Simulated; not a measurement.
# Mo2Pd: one candidate structure

Aim: relax Mo2Pd from this start, cubic Laves (C15) type (Fd-3m, No. 227), and see where it ends.

Program: an electronic-structure code. Level of theory: DFT PBE, scalar-relativistic, plane waves, PAW. These are calculated values, not measurements.

### 1 The starting structure

The structure is cubic, space group Fd-3m (No. 227). Conventional cell: a = 7.065 Å, b = 7.065 Å, c = 7.065 Å, α = 90.00°, β = 90.00°, γ = 90.00°. Around Mo (site symmetry -3m) lie 6 Mo at 2.50 Å. Around Pd (site symmetry -43m) lie 12 Mo at 2.93 Å and 4 Pd at 3.06 Å.

As a file:

```
Mo Pd
1.0
     0.00000    3.53256    3.53256
     3.53256    0.00000    3.53256
     3.53256    3.53256    0.00000
Mo Pd
4 2
Direct
  0.62500 0.62500 0.62500
  0.12500 0.62500 0.62500
  0.62500 0.62500 0.12500
  0.62500 0.12500 0.62500
  0.00000 0.00000 0.00000
  0.25000 0.25000 0.25000
```

### 2 A first look at the start

input.yaml

```yaml
crystal:
  lattice:
    - [0.0, 3.5325555441, 3.5325555441]
    - [3.5325555441, 0.0, 3.5325555441]
    - [3.5325555441, 3.5325555441, 0.0]
  atoms:
    - { symbol: Mo, position: [0.625, 0.625, 0.625] }
    - { symbol: Mo, position: [0.125, 0.625, 0.625] }
    - { symbol: Mo, position: [0.625, 0.625, 0.125] }
    - { symbol: Mo, position: [0.625, 0.125, 0.625] }
    - { symbol: Pd, position: [0.0, 0.0, 0.0] }
    - { symbol: Pd, position: [0.25, 0.25, 0.25] }
basis:
  ecutwfc: 420
kpoints:
  mp_grid: { grid: [4, 4, 4] }
hamiltonian:
  xc: pbe
scf:
  occupations: { method: gaussian, width: 0.1 }
  lower_state_search: "off"
output:
  forces: true
  stress: true
  eigenvalues: true
```

Command:

```sh
dft run input.yaml --threads 1 --pin off --max-ram 2560MiB --backend cpu --events-out ev --progress --plain --runs-dir out
```

The program printed (excerpt; [...] marks lines left out):

```text
Warning: RAYON_NUM_THREADS=1 ignored (pool sized by the plan → 1); use --threads N
[...]
Pseudopotentials: kind: paw
Pseudopotential: Mo, paw, valence charge 14, recommended cutoff 420 eV (normal), Mo.paw
Pseudopotential: Pd, paw, valence charge 18, recommended cutoff 420 eV (normal), Pd.paw
Functional definition: PBE
[...]
Crystal: 6 atoms, lattice volume = 88.165 Å³
Basis set: ecut = 420 eV, 1759 PW (Γ), exchange–correlation on 72×72×72 points (8 copies of the dense FFT grid, shifted against one another)
Bands: 56, of which v1, the nominal top of the filled ones, is band 46 counted from 1 (45 counted from 0)
Symmetry: 48 space group operations
Space group: Fd-3m (ITA 227), of the structure as read, at distance tolerance 4.5e-5 Å
k-points: 8 of 64
[...]
SCF iter   1: F=—  HF=-33767.516450 eV  |F-HF|=—  |Δ(HF+E_count)|=         —  Δρ=1.82e-2  dr2=6.88e-1  ethr=1.77e-3  ⟨swp⟩=5.2  Hψ=1531  notcnv=0
[...]
SCF iter   7: F=-33767.409091 eV  HF=-33767.409091 eV  |F-HF|=1.53e-10  |Δ(HF+E_count)|=   7.27e-9  Δρ=3.77e-6  dr2=8.95e-9  ethr=1.09e-10  ⟨swp⟩=8.6  Hψ=1611  notcnv=0
[...]
SCF converged after 7 iterations
Free energy (F): -33767.409091 eV
[...]
E sigma→0 (E₀):  -33767.395912 eV
Entropy (-TS):   -0.026358 eV (-4.393 meV/atom)
Fermi energy:    21.944817 eV
[...]
--- Forces (eV/Å), atoms counted from 1 ---
  atom   1  Mo     0.00000000     0.00000000     0.00000000
  atom   2  Mo     0.00000000    -0.00000000    -0.00000000
  atom   3  Mo     0.00000000    -0.00000000    -0.00000000
  atom   4  Mo     0.00000000    -0.00000000    -0.00000000
  atom   5  Pd    -0.00000000     0.00000000     0.00000000
  atom   6  Pd    -0.00000000     0.00000000     0.00000000
[...]
--- Stress (GPa, compression-positive) ---
       26.610225       0.000000      -0.000000
        0.000000      26.610225       0.000000
        0.000000       0.000000      26.610225
  P = ⅓ Tr σ = 26.6102 GPa (266.102 kbar)
--- Band table (eV; the first three rows and the last of 8) ---
[...]
```

Wall time 2.7 s (1 thread of Arm Neoverse V1, shared host); peak memory 0.35 GiB.

From the probe: pressure 26.6 GPa, largest force 0.00 eV/Å, gap on this mesh none (metal). With stress or forces this large, a rough relaxation on a coarse mesh goes ahead of the careful one.

### 3 A loose first relaxation

Edit input.yaml of step 2 so:

```diff
@@ -25 +25,6 @@
   eigenvalues: true
+relax:
+  adjacent_minimum: "off"
+  f_tol: 0.04
+  max_steps: 70
+  cell: { stress_tol: 0.4 }
```

Command:

```sh
dft run input.yaml --threads 1 --pin off --max-ram 2560MiB --backend cpu --events-out ev --progress --plain --runs-dir out
```

The program printed:

```text
Warning: RAYON_NUM_THREADS=1 ignored (pool sized by the plan → 1); use --threads N
Engine: dft, aarch64-unknown-linux-gnu
[... 4 set-up lines as earlier in the session ...]
  parameter kappa = 0.804
  parameter beta = 0.06672455060314922
  exchange = pbe_x(kappa = kappa, mu = beta*pi^2/3)
  correlation = pbe_c(beta = beta)
Crystal: 6 atoms, lattice volume = 88.165 Å³
Basis set: ecut = 420 eV, 1759 PW (Γ), exchange–correlation on 72×72×72 points (8 copies of the dense FFT grid, shifted against one another)
Bands: 56, of which v1, the nominal top of the filled ones, is band 46 counted from 1 (45 counted from 0)
[... 2 set-up lines as earlier in the session ...]
k-points: 8 of 64
Non-local potential: Mo, projectors of the file, l = 0: 3, l = 1: 2, l = 2: 2, l = 3: 1
Non-local potential: Pd, projectors of the file, l = 0: 2, l = 1: 2, l = 2: 2, l = 3: 1
PAW form: soft (Blöchl's): semilocal exchange-correlation on the pseudo side does not see the compensation charge
PAW one-centre angular grid: Mo, 590 points (default); XC on 64 Gauss nodes
PAW one-centre angular grid: Pd, 590 points (default); XC on 64 Gauss nodes
Initial density: superposition of atomic densities (neutral atoms: chi_scale 0, normalization atom), corrected by the library's trained network
Initial wavefunctions: pseudopotential atomic-orbital guess
Functional: x = pbe(κ = 0.804, μ = 0.2195149727645171), c = pbe(β = 0.06672455060314922)
SCF iter   1: F=—  HF=-33767.516448 eV  |F-HF|=—  |Δ(HF+E_count)|=         —  Δρ=1.82e-2  dr2=6.88e-1  ethr=1.77e-3  ⟨swp⟩=5.2  Hψ=1531  notcnv=0
preconditioner: auto → Kerker (q_TF=auto, 2.748 Å⁻¹)  [metal: Δε(μ)=0.079 eV  Ē_g=5.201 eV  σ=0.100 eV  W_gap=0.38  n_scr=26 (ndim 8)  ℏωp=26.2 eV  f_vac=0.000  D(μ)=6.10/eV (n_scr^D=58)]
SCF iter   2: F=—  HF=-33767.453043 eV  |F-HF|=—  |Δ(HF+E_count)|=   6.34e-2  Δρ=9.50e-3  dr2=2.29e-1  ethr=7.48e-4  ⟨swp⟩=1.0  Hψ=520  notcnv=0
SCF iter   3: F=—  HF=-33767.411589 eV  |F-HF|=—  |Δ(HF+E_count)|=   4.15e-2  Δρ=2.12e-3  dr2=1.21e-2  ethr=2.49e-4  ⟨swp⟩=2.0  Hψ=557  notcnv=0
SCF iter   4: F=—  HF=-33767.409128 eV  |F-HF|=—  |Δ(HF+E_count)|=   2.46e-3  Δρ=5.55e-4  dr2=2.15e-4  ethr=1.31e-5  ⟨swp⟩=1.9  Hψ=563  notcnv=0  defer=13
SCF iter   5: F=—  HF=-33767.409087 eV  |F-HF|=—  |Δ(HF+E_count)|=   4.19e-5  Δρ=1.17e-4  dr2=8.36e-6  ethr=2.34e-7  ⟨swp⟩=2.0  Hψ=604  notcnv=0  defer=13
SCF iter   6: F=—  HF=-33767.409091 eV  |F-HF|=—  |Δ(HF+E_count)|=   4.23e-6  Δρ=1.94e-5  dr2=3.25e-7  ethr=9.09e-9  ⟨swp⟩=1.6  Hψ=521  notcnv=0  defer=18
SCF iter   7: F=-33767.409091 eV  HF=-33767.409091 eV  |F-HF|=1.09e-10  |Δ(HF+E_count)|=   6.89e-9  Δρ=3.75e-6  dr2=8.86e-9  ethr=1.09e-10  ⟨swp⟩=8.6  Hψ=1611  notcnv=0
SCF 1 converged in 7 iterations: F = -33767.409091 eV  dr2 = 8.86e-9
relax step   1: F+E_penalty+E_count = -33767.40909074 eV  Δ(F+E_penalty+E_count) = +0.000e0 eV  max|allowed force component| = 5.551e-17 eV/Å  Δτ_max = 0.0000 Å  P = +26.610 GPa  Ω = 88.165 Å³  (7 SCF iters, dr2 threshold 1.00e-7 eV, accepted)
Crystal: 6 atoms, lattice volume = 101.698 Å³
Basis set: ecut = 420 eV, 1989 PW (Γ), exchange–correlation on 72×72×72 points (8 copies of the dense FFT grid, shifted against one another)
Initial density: handed on by an earlier stage of this run
Initial wavefunctions: those handed on with the density
SCF iter   1: F=—  HF=-33768.578612 eV  |F-HF|=—  |Δ(HF+E_count)|=         —  Δρ=4.17e-2  dr2=4.16e0  ethr=3.10e-3  ⟨swp⟩=5.4  Hψ=1569  notcnv=0
preconditioner: auto → Kerker (q_TF=auto, 2.683 Å⁻¹)  [metal: Δε(μ)=0.059 eV  Ē_g=4.809 eV  σ=0.100 eV  W_gap=0.32  n_scr=26 (ndim 8)  ℏωp=24.4 eV  f_vac=0.000  D(μ)=10.65/eV (n_scr^D=136)]
SCF iter   2: F=—  HF=-33768.175424 eV  |F-HF|=—  |Δ(HF+E_count)|=   4.03e-1  Δρ=1.69e-2  dr2=8.84e-1  ethr=3.10e-3  ⟨swp⟩=1.9  Hψ=540  notcnv=0  defer=5
SCF iter   3: F=—  HF=-33768.053613 eV  |F-HF|=—  |Δ(HF+E_count)|=   1.22e-1  Δρ=3.96e-3  dr2=4.83e-2  ethr=9.61e-4  ⟨swp⟩=2.0  Hψ=527  notcnv=0  defer=16
SCF iter   4: F=—  HF=-33768.042924 eV  |F-HF|=—  |Δ(HF+E_count)|=   1.07e-2  Δρ=9.51e-4  dr2=1.69e-3  ethr=5.25e-5  ⟨swp⟩=1.0  Hψ=520  notcnv=0  defer=21
SCF iter   5: F=—  HF=-33768.042456 eV  |F-HF|=—  |Δ(HF+E_count)|=   4.68e-4  Δρ=2.30e-4  dr2=4.72e-5  ethr=1.84e-6  ⟨swp⟩=2.0  Hψ=595  notcnv=0  defer=21
SCF iter   6: F=—  HF=-33768.042472 eV  |F-HF|=—  |Δ(HF+E_count)|=   1.65e-5  Δρ=4.26e-5  dr2=1.89e-6  ethr=5.13e-8  ⟨swp⟩=2.6  Hψ=674  notcnv=0  defer=21
SCF iter   7: F=-33768.042473 eV  HF=-33768.042473 eV  |F-HF|=1.47e-8  |Δ(HF+E_count)|=   2.18e-7  Δρ=9.26e-6  dr2=8.12e-8  ethr=6.52e-10  ⟨swp⟩=8.8  Hψ=1698  notcnv=0
SCF 2 converged in 7 iterations: F = -33768.042473 eV  dr2 = 8.12e-8
relax step   2: F+E_penalty+E_count = -33768.04247259 eV  Δ(F+E_penalty+E_count) = -6.334e-1 eV  max|allowed force component| = 7.787e-17 eV/Å  Δτ_max = 0.0000 Å  P = -7.270 GPa  Ω = 101.698 Å³  energy of the carried Pulay correction = -4.708e-3 eV  (7 SCF iters, dr2 threshold 6.00e-7 eV, accepted)
Crystal: 6 atoms, lattice volume = 98.456 Å³
Basis set: ecut = 420 eV, 1917 PW (Γ), exchange–correlation on 72×72×72 points (8 copies of the dense FFT grid, shifted against one another)
iter 1 solved again at ethr=2.36e-4 eV; its pass at ethr=3.10e-3 eV (dr2=2.18e-1 eV) is discarded
SCF iter   1: F=—  HF=-33768.156010 eV  |F-HF|=—  |Δ(HF+E_count)|=         —  Δρ=9.74e-3  dr2=2.08e-1  ethr=2.36e-4  ⟨swp⟩=1.0  Hψ=1746  notcnv=0
preconditioner: auto → Kerker (q_TF=auto, 2.698 Å⁻¹)  [metal: Δε(μ)=0.105 eV  Ē_g=4.580 eV  σ=0.100 eV  W_gap=0.47  n_scr=26 (ndim 8)  ℏωp=24.8 eV  f_vac=0.000  D(μ)=6.28/eV (n_scr^D=58)]
SCF iter   2: F=—  HF=-33768.139031 eV  |F-HF|=—  |Δ(HF+E_count)|=   1.70e-2  Δρ=4.33e-3  dr2=5.18e-2  ethr=2.26e-4  ⟨swp⟩=1.0  Hψ=448  notcnv=0
SCF iter   3: F=—  HF=-33768.132661 eV  |F-HF|=—  |Δ(HF+E_count)|=   6.37e-3  Δρ=9.77e-4  dr2=3.25e-3  ethr=5.63e-5  ⟨swp⟩=1.0  Hψ=448  notcnv=0
SCF iter   4: F=—  HF=-33768.132130 eV  |F-HF|=—  |Δ(HF+E_count)|=   5.31e-4  Δρ=2.05e-4  dr2=4.34e-5  ethr=3.53e-6  ⟨swp⟩=2.0  Hψ=583  notcnv=0
SCF iter   5: F=—  HF=-33768.132127 eV  |F-HF|=—  |Δ(HF+E_count)|=   2.66e-6  Δρ=4.29e-5  dr2=2.04e-6  ethr=4.72e-8  ⟨swp⟩=2.0  Hψ=689  notcnv=0
SCF iter   6: F=-33768.132127 eV  HF=-33768.132127 eV  |F-HF|=2.68e-9  |Δ(HF+E_count)|=   5.56e-8  Δρ=6.95e-6  dr2=4.16e-8  ethr=6.52e-10  ⟨swp⟩=5.0  Hψ=1628  notcnv=0
SCF 3 converged in 6 iterations: F = -33768.132127 eV  dr2 = 4.16e-8
relax step   3: F+E_penalty+E_count = -33768.13212731 eV  Δ(F+E_penalty+E_count) = -8.965e-2 eV  max|allowed force component| = 9.560e-17 eV/Å  Δτ_max = 0.0000 Å  P = -1.310 GPa  Ω = 98.456 Å³  energy of the carried Pulay correction = -3.642e-3 eV  (6 SCF iters, dr2 threshold 6.00e-7 eV, accepted)
Crystal: 6 atoms, lattice volume = 97.771 Å³
iter 1 solved again at ethr=1.02e-5 eV; its pass at ethr=3.10e-3 eV (dr2=9.36e-3 eV) is discarded
SCF iter   1: F=—  HF=-33768.136101 eV  |F-HF|=—  |Δ(HF+E_count)|=         —  Δρ=2.07e-3  dr2=9.47e-3  ethr=1.02e-5  ⟨swp⟩=1.2  Hψ=1413  notcnv=0
preconditioner: auto → Kerker (q_TF=auto, 2.701 Å⁻¹)  [metal: Δε(μ)=0.100 eV  Ē_g=4.667 eV  σ=0.100 eV  W_gap=0.44  n_scr=26 (ndim 8)  ℏωp=24.9 eV  f_vac=0.000  D(μ)=5.99/eV (n_scr^D=58)]
SCF iter   2: F=—  HF=-33768.135301 eV  |F-HF|=—  |Δ(HF+E_count)|=   8.00e-4  Δρ=9.22e-4  dr2=2.36e-3  ethr=1.02e-5  ⟨swp⟩=1.0  Hψ=448  notcnv=0
SCF iter   3: F=—  HF=-33768.135004 eV  |F-HF|=—  |Δ(HF+E_count)|=   2.97e-4  Δρ=1.98e-4  dr2=1.31e-4  ethr=2.57e-6  ⟨swp⟩=1.0  Hψ=448  notcnv=0
SCF iter   4: F=—  HF=-33768.134981 eV  |F-HF|=—  |Δ(HF+E_count)|=   2.38e-5  Δρ=4.10e-5  dr2=1.64e-6  ethr=1.42e-7  ⟨swp⟩=2.0  Hψ=604  notcnv=0
iter 5 did not close the SCF: its close was put off for the readings that it lacked (scf_convergence_deferred on its scf_iter line)
SCF iter   5: F=-33768.134980 eV  HF=-33768.134980 eV  |F-HF|=6.30e-8  |Δ(HF+E_count)|=   3.25e-7  Δρ=8.62e-6  dr2=1.04e-7  ethr=1.79e-9  ⟨swp⟩=2.1  Hψ=714  notcnv=0
SCF iter   6: F=-33768.134980 eV  HF=-33768.134980 eV  |F-HF|=2.04e-9  |Δ(HF+E_count)|=   5.32e-9  Δρ=1.70e-6  dr2=3.60e-9  ethr=1.13e-10  ⟨swp⟩=1.9  Hψ=1122  notcnv=0
SCF 4 converged in 6 iterations: F = -33768.134980 eV  dr2 = 3.60e-9
relax step   4: F+E_penalty+E_count = -33768.13498028 eV  Δ(F+E_penalty+E_count) = -2.853e-3 eV  max|allowed force component| = 7.633e-17 eV/Å  Δτ_max = 0.0000 Å  P = +0.092 GPa  Ω = 97.771 Å³  energy of the carried Pulay correction = -3.412e-3 eV  (6 SCF iters, dr2 threshold 6.00e-7 eV, accepted)
Initial wavefunctions: pseudopotential atomic-orbital guess (no wavefunctions were taken with the density)
iter 1 solved again at ethr=3.63e-8 eV; its pass at ethr=3.10e-3 eV (dr2=3.34e-5 eV) is discarded
SCF iter   1: F=—  HF=-33768.137578 eV  |F-HF|=—  |Δ(HF+E_count)|=         —  Δρ=3.64e-4  dr2=7.37e-6  ethr=3.63e-8  ⟨swp⟩=3.0  Hψ=2644  notcnv=0
preconditioner: auto → Kerker (q_TF=auto, 2.701 Å⁻¹)  [metal: Δε(μ)=0.099 eV  Ē_g=4.681 eV  σ=0.100 eV  W_gap=0.43  n_scr=26 (ndim 8)  ℏωp=24.9 eV  f_vac=0.000  D(μ)=5.93/eV (n_scr^D=58)]
SCF iter   2: F=—  HF=-33768.137753 eV  |F-HF|=—  |Δ(HF+E_count)|=   1.75e-4  Δρ=1.88e-4  dr2=1.98e-6  ethr=8.01e-9  ⟨swp⟩=1.0  Hψ=448  notcnv=0
SCF iter   3: F=—  HF=-33768.137815 eV  |F-HF|=—  |Δ(HF+E_count)|=   6.13e-5  Δρ=5.28e-6  dr2=1.22e-8  ethr=2.15e-9  ⟨swp⟩=2.5  Hψ=751  notcnv=0
iter 4 did not close the SCF: its close was put off for the readings that it lacked (scf_convergence_deferred on its scf_iter line)
SCF iter   4: F=-33768.137815 eV  HF=-33768.137815 eV  |F-HF|=5.17e-10  |Δ(HF+E_count)|=   6.01e-9  Δρ=1.48e-6  dr2=6.90e-10  ethr=1.32e-11  ⟨swp⟩=2.0  Hψ=652  notcnv=0
iter 5 did not close the SCF: its close was put off for the readings that it lacked (scf_convergence_deferred on its scf_iter line)
SCF iter   5: F=-33768.137815 eV  HF=-33768.137815 eV  |F-HF|=0.00e0  |Δ(HF+E_count)|=  5.46e-10  Δρ=3.68e-7  dr2=6.15e-11  ethr=1.00e-12  ⟨swp⟩=1.0  Hψ=448  notcnv=0
SCF iter   6: F=-33768.137815 eV  HF=-33768.137815 eV  |F-HF|=2.18e-11  |Δ(HF+E_count)|=  2.18e-11  Δρ=4.36e-8  dr2=2.58e-12  ethr=1.00e-12  ⟨swp⟩=1.6  Hψ=978  notcnv=0
SCF 5 converged in 6 iterations: F = -33768.137815 eV  dr2 = 2.58e-12
relax step   5: F+E_penalty+E_count = -33768.13781471 eV  Δ(F+E_penalty+E_count) = -2.834e-3 eV  max|allowed force component| = 8.866e-17 eV/Å  Δτ_max = 0.0000 Å  P = +0.083 GPa  Ω = 97.771 Å³  stress off target by 8.27e-2 GPa  SCF on the basis re-selected at this cell (its energy is not comparable with the rows above)  (6 SCF iters)
basis re-selected at this cell: Δ(F+E_penalty+E_count) = -2.834e-3 eV, ΔP = -0.009 GPa vs the last step (what re-selecting the basis moved, of the pressure what is left beyond the Pulay correction that the steps carried, after the strain that the cell walked since its last selection, with what the two solves' SCF thresholds leave and, on support functions, any second-order correction that the steps lacked; it is no measure of the basis error at this ecutwfc). This SCF's stress stands 8.27e-2 GPa from its target on what of the cell is left free (relax.cell.stress_tol is 4.00e-1 GPa) and its largest allowed force component is 8.87e-17 eV/Å (relax.f_tol is 4.00e-2 eV/Å): within both
SCF converged after 6 iterations
Free energy (F): -33768.137815 eV
Harris-Foulkes:  -33768.137815 eV  (|F-HF|=2.18e-11)
Internal energy: -33768.108171 eV  (E = F + TS)
E sigma→0 (E₀):  -33768.122993 eV
Entropy (-TS):   -0.029644 eV (-4.941 meV/atom)
Fermi energy:    19.332858 eV
--- Per-component energies (eV) ---
  E_band       = -617.691313
  E_kinetic    = 2792.558842
  E_local      = -7271.215999  (includes V_loc(G=0)·N_el)
  E_nonlocal   = 1009.287557
  E_hartree    = 2712.698037
  E_xc         = -1070.411983
  E_vxc        = -1338.080319  (∫ρ·V_xc dr)
  E_paw        = -20306.326933  (= ΣΔE_a)
  E_vpaw       = -1235.638026  (= ΣTr[D̂ρ^β])
  E_aug_tail   = 0.000547  (compensation charges beyond the density's cutoff)
  E_ewald      = -11634.698240
  E_smearing   = -0.029644  (= −TS)
  E_closure    = 0.000000  (closes the sum)
  Σ components = -33768.137815   (vs F -33768.137815, Δ=0.00e0)
--- Forces (eV/Å), atoms counted from 1 ---
  atom   1  Mo     0.00000000    -0.00000000     0.00000000
  atom   2  Mo     0.00000000    -0.00000000     0.00000000
  atom   3  Mo     0.00000000     0.00000000     0.00000000
  atom   4  Mo     0.00000000    -0.00000000    -0.00000000
  atom   5  Pd     0.00000000     0.00000000     0.00000000
  atom   6  Pd    -0.00000000    -0.00000000    -0.00000000
  max |Σ_I F_I| component: 5.09e-17 eV/Å
--- Stress (GPa, compression-positive) ---
        0.082660       0.000000       0.000000
        0.000000       0.082660       0.000000
        0.000000       0.000000       0.082660
  P = ⅓ Tr σ = 0.0827 GPa (0.827 kbar)
--- Band table (eV; the first three rows and the last of 8) ---
  k-point 0: bands = ["-65.2747", "-65.2700", "-41.8442", "-41.4331", "-41.4331", "-41.4331", "-30.9869", "-30.9869", "-30.9869", "-30.9636", "-30.9636", "-30.9636", "-17.2512", "-16.2870", "-16.2870", "-16.2870", "-15.9890", "-15.9890", "-15.1644", "-15.1644", "-15.1644", "-14.8140", "-14.8140", "-14.8140", "12.3949", "13.0652", "14.5943", "14.5943", "14.5943", "15.5153", "15.5153", "15.5153", "15.8959", "15.8959", "16.0235", "16.0235", "16.6161", "16.6161", "16.6161", "17.3846", "17.3846", "17.4102", "17.4102", "17.4102", "21.1246", "21.1246", "21.1246", "21.7201", "21.7201", "21.7201", "21.9213", "21.9213", "22.4350", "23.2356", "23.2356", "23.2356"]
  k-point 1: bands = ["-65.2742", "-65.2705", "-41.8026", "-41.4778", "-41.4332", "-41.4332", "-30.9880", "-30.9880", "-30.9859", "-30.9642", "-30.9625", "-30.9625", "-17.0614", "-16.2143", "-16.2072", "-16.2072", "-15.9259", "-15.9259", "-15.2928", "-15.2928", "-15.1642", "-15.1298", "-14.8472", "-14.8472", "13.0786", "13.5946", "14.7227", "14.8658", "14.8658", "15.1178", "15.4993", "15.4993", "16.0699", "16.0699", "16.2643", "16.2643", "16.6504", "16.8271", "16.8271", "17.2892", "17.2892", "17.4391", "17.7119", "17.7119", "20.0390", "20.4064", "20.4064", "21.0224", "21.0928", "21.0928", "21.1357", "21.7228", "21.7228", "22.6889", "22.6889", "23.5814"]
  k-point 2: bands = ["-65.2735", "-65.2711", "-41.7443", "-41.5392", "-41.4334", "-41.4334", "-30.9891", "-30.9891", "-30.9843", "-30.9654", "-30.9615", "-30.9615", "-16.8557", "-16.1489", "-16.1489", "-15.8641", "-15.7381", "-15.6791", "-15.6791", "-15.5951", "-15.5951", "-15.1640", "-14.8685", "-14.8685", "13.8505", "14.4061", "14.5681", "15.1246", "15.1246", "15.2645", "15.7174", "15.7174", "15.8779", "15.8779", "16.5956", "16.5956", "16.7790", "16.7815", "16.7815", "17.4060", "17.7228", "17.7228", "18.4516", "18.7486", "18.7486", "18.9891", "18.9891", "19.2363", "20.4301", "20.4301", "20.9246", "21.5445", "21.5445", "21.7686", "21.7686", "23.8432"]
  k-point 7: bands = ["-65.2723", "-65.2723", "-41.6425", "-41.6425", "-41.4337", "-41.4337", "-30.9906", "-30.9906", "-30.9752", "-30.9752", "-30.9595", "-30.9595", "-16.3903", "-16.3903", "-16.0112", "-16.0112", "-15.6966", "-15.6966", "-15.6771", "-15.6771", "-15.3393", "-15.3393", "-15.0182", "-15.0182", "14.7599", "14.7599", "14.9535", "14.9535", "15.5284", "15.5284", "15.7529", "15.7529", "16.1729", "16.1729", "16.6317", "16.6317", "16.7645", "16.7645", "16.9718", "16.9718", "17.5537", "17.5537", "18.3200", "18.3200", "18.5454", "18.5454", "19.3968", "19.3968", "19.8220", "19.8220", "20.3888", "20.3888", "21.5134", "21.5134", "22.3446", "22.3446"]
--- Relaxed structure (4 steps of the walk, 4 accepted, 1 SCFs on fresh bases) ---
  F+E_penalty+E_count = -33768.13781471 eV   max|allowed force component| = 8.866e-17 eV/Å   (the final SCF, on the basis selected at the relaxed cell)
  cell:  # Å, volume = 97.7712 Å³
    - [-1.5286116098686767e-34, 3.6564553375296684, 3.6564553375296684]
    - [3.6564553375296684, 3.980759400699681e-34, 3.6564553375296684]
    - [3.6564553375296684, 3.6564553375296684, 1.6209652279649098e-33]
  atoms:
    - { symbol: Mo, position: [0.625, 0.625, 0.625] }
    - { symbol: Mo, position: [0.12499999999999989, 0.625, 0.625] }
    - { symbol: Mo, position: [0.625, 0.625, 0.12499999999999989] }
    - { symbol: Mo, position: [0.625, 0.12499999999999989, 0.625] }
    - { symbol: Pd, position: [-4.596162591266348e-33, 6.136573755947476e-33, 2.0500402662470398e-34] }
    - { symbol: Pd, position: [0.25, 0.25, 0.25] }
```

Wall time 14 s (1 thread of Arm Neoverse V1, shared host); peak memory 0.37 GiB.

The steps of the relaxation:

```csv
step,E - E(step 1) (eV/cell),largest force component (eV/Å),pressure (GPa),volume (Å³)
1,0.0000,0.0000,26.61,88.17
2,-0.6334,0.0000,-7.27,101.70
3,-0.7230,0.0000,-1.31,98.46
4,-0.7259,0.0000,0.09,97.77
5,-0.7287,0.0000,0.08,97.77
```

Step 1 is the start. Step 5 repeats the geometry before it on a plane-wave basis chosen anew for that cell, so its energy need not be comparable with the rows above.

Lengths and angles in the start's conventional setting:

|  | before | after | change |
| --- | --- | --- | --- |
| a (Å) | 7.065 | 7.313 | +3.5 % |
| b (Å) | 7.065 | 7.313 | +3.5 % |
| c (Å) | 7.065 | 7.313 | +3.5 % |
| volume (Å³/atom) | 14.69 | 16.30 | +10.9 % |
| shortest distance (Å) | 2.498 | 2.586 | +3.5 % |
| space group (0.01 Å) | Fd-3m | Fd-3m | same |

The run keeps the 48 symmetry operations of the start, so it could not have lowered the symmetry.

[end of part 1 of 2]
